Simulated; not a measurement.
# C2H4AlB: the cost of one run

Method: RKS B3LYP-D4/def2-SVP.

### 1 Starting point

Bond lengths: B1–C2 1.560 Å, C2–C3 1.353 Å, B1–Al4 1.858 Å, C3–Al4 1.827 Å, B1–H5 1.246 Å, C2–H6 1.103 Å, C3–H7 1.142 Å, Al4–H8 1.606 Å. Angles: B1–C2–C3 95.6°, B1–C2–H6 131.5°, C3–C2–H6 132.9°, C2–B1–Al4 91.9°, C2–B1–H5 132.5°, Al4–B1–H5 135.5°, C2–C3–Al4 100.7°, C2–C3–H7 130.1°, Al4–C3–H7 129.2°, B1–Al4–C3 71.8°, B1–Al4–H8 142.8°, C3–Al4–H8 145.4°.

As a file:

```xyz
8

B    -0.9007    0.5888   -0.2960
C     0.5601    0.9826    0.0837
C     0.9893   -0.2841    0.2861
Al   -0.5344   -1.2207   -0.0868
H    -1.8943    1.2622   -0.6311
H     1.0587    1.9636    0.1523
H     2.0178   -0.6715    0.5982
H    -1.2043   -2.6780   -0.1622
```

### 2 Relaxing the start

The input, input.yaml:

```yaml
crystal:
  periodic: [false, false, false]
  atoms:
    - { symbol: B, position_ang: [-0.9007, 0.5888, -0.296] }
    - { symbol: C, position_ang: [0.5601, 0.9826, 0.0837] }
    - { symbol: C, position_ang: [0.9893, -0.2841, 0.2861] }
    - { symbol: Al, position_ang: [-0.5344, -1.2207, -0.0868] }
    - { symbol: H, position_ang: [-1.8943, 1.2622, -0.6311] }
    - { symbol: H, position_ang: [1.0587, 1.9636, 0.1523] }
    - { symbol: H, position_ang: [2.0178, -0.6715, 0.5982] }
    - { symbol: H, position_ang: [-1.2043, -2.678, -0.1622] }
basis:
  gaussian: { orbitals: def2-SVP }
hamiltonian:
  xc: b3lyp
  dispersion: d4
relax:
  f_tol: 0.02
  max_steps: 40
scf:
  lower_state_search: "off"
```

On the command line:

```sh
> dft run input.yaml --threads 1 --pin off --max-ram 2048MiB --backend cpu --events-out ev --progress --plain --runs-dir out
```

**Question.** How long does this run take on 1 thread of Arm Neoverse V1, shared host, and how much memory does it need?

About 44 s, with a peak of 0.13 GiB.
